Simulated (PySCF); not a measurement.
**GaF (SMILES [F][Ga]) at TPSS/def2-TZVPPD**

What is the vertical ionisation energy of GaF at TPSS/def2-TZVPPD? Input form: a Python script.

Program for the calculation: PySCF 2.14.0.

1 further run of the same task is left out (set aside as unsound or not needed).

**1. The molecule**

GaF: 2 atoms, total charge 0, spin state singlet. SMILES: `[F][Ga]`. The shape comes from GFN2-xTB, which is rough for such elements, and wasn't checked as a minimum.

Bond lengths: F1–Ga2 1.799 Å.

**2. A single-point energy at TPSS/def2-TZVPPD**

Input file run.py:

```python
from pyscf import gto, dft

mol = gto.Mole()
mol.atom = '''
F      0.000000     0.000000     0.000000
Ga     0.000000     0.000000     1.799150
'''
mol.basis = 'def2-tzvppd'
mol.charge = 0
mol.max_memory = 1860
mol.verbose = 3
mol.build()

mf = dft.RKS(mol, xc='tpss')
mf.grids.level = 5
mf.conv_tol = 1e-10
mf.kernel()
if not mf.converged:
    mf = mf.newton().run(mf.mo_coeff, mf.mo_occ)

energy = mf.e_tot
print(f'total energy: {energy:.8f} hartree')
```

On the command line:

```bash
$ OMP_NUM_THREADS=1 python run.py
```

Log:

```text
converged SCF energy = -2024.79424353872
total energy: -2024.79424354 hartree
```

Wall time 13 s (1 thread of Arm Neoverse V2, shared host); peak memory 0.47 GiB.

**3. The doublet cation**

Input file calc.py:

```python
from pyscf import gto, dft

system = gto.M(
    atom='F 0.000000 0.000000 0.000000; Ga 0.000000 0.000000 1.799150',
    spin=1,
    basis='def2-tzvppd',
    charge=1,
    verbose=3,
    max_memory=1860,
)

mf = dft.UKS(system)
mf.xc = 'tpss'
mf.conv_tol = 1e-10
mf.grids.level = 5
mf.kernel()
if not mf.converged:
    mf = mf.newton().run(mf.mo_coeff, mf.mo_occ)

e_tot = mf.e_tot
print('E(%s) = %.9f' % ('TPSS', e_tot))
```

On the command line:

```bash
$ OMP_NUM_THREADS=1 python calc.py
```

Log:

```text
WARN: HOMO -0.254413098285205 >= LUMO -0.254413098285212

WARN: HOMO -0.430380327438455 >= LUMO -0.430380327438388

converged SCF energy = -2024.41431049234  <S^2> = 0.75324353  2S+1 = 2.0032409
E(TPSS) = -2024.414310492
```

It took 29 s on 1 thread of Arm Neoverse V2, shared host; peak memory 0.5 GiB.

**4. Outcome**

At TPSS/def2-TZVPPD:

| quantity | value |
| --- | --- |
| singlet GaF: total energy | -2024.79424 Eh |
| singlet GaF: dipole moment | 2.23 D |
| singlet GaF: HOMO energy | -6.85 eV |
| singlet GaF: LUMO energy | -2.06 eV |
| singlet GaF: HOMO–LUMO gap | 4.78 eV |
| doublet cation: total energy | -2024.41431 Eh |
| doublet cation: HOMO energy (highest over α and β) | -15.59 eV |
| doublet cation: LUMO energy (lowest over α and β) | -13.96 eV |
| doublet cation: ⟨S²⟩ | 0.753 |
| vertical ionisation energy (to the doublet cation) | 10.339 eV |

In words: Removing an electron at fixed nuclei costs 10.34 eV (998 kJ/mol). The negative HOMO energy of the first species, 6.85 eV, lies 3.49 eV below that difference.
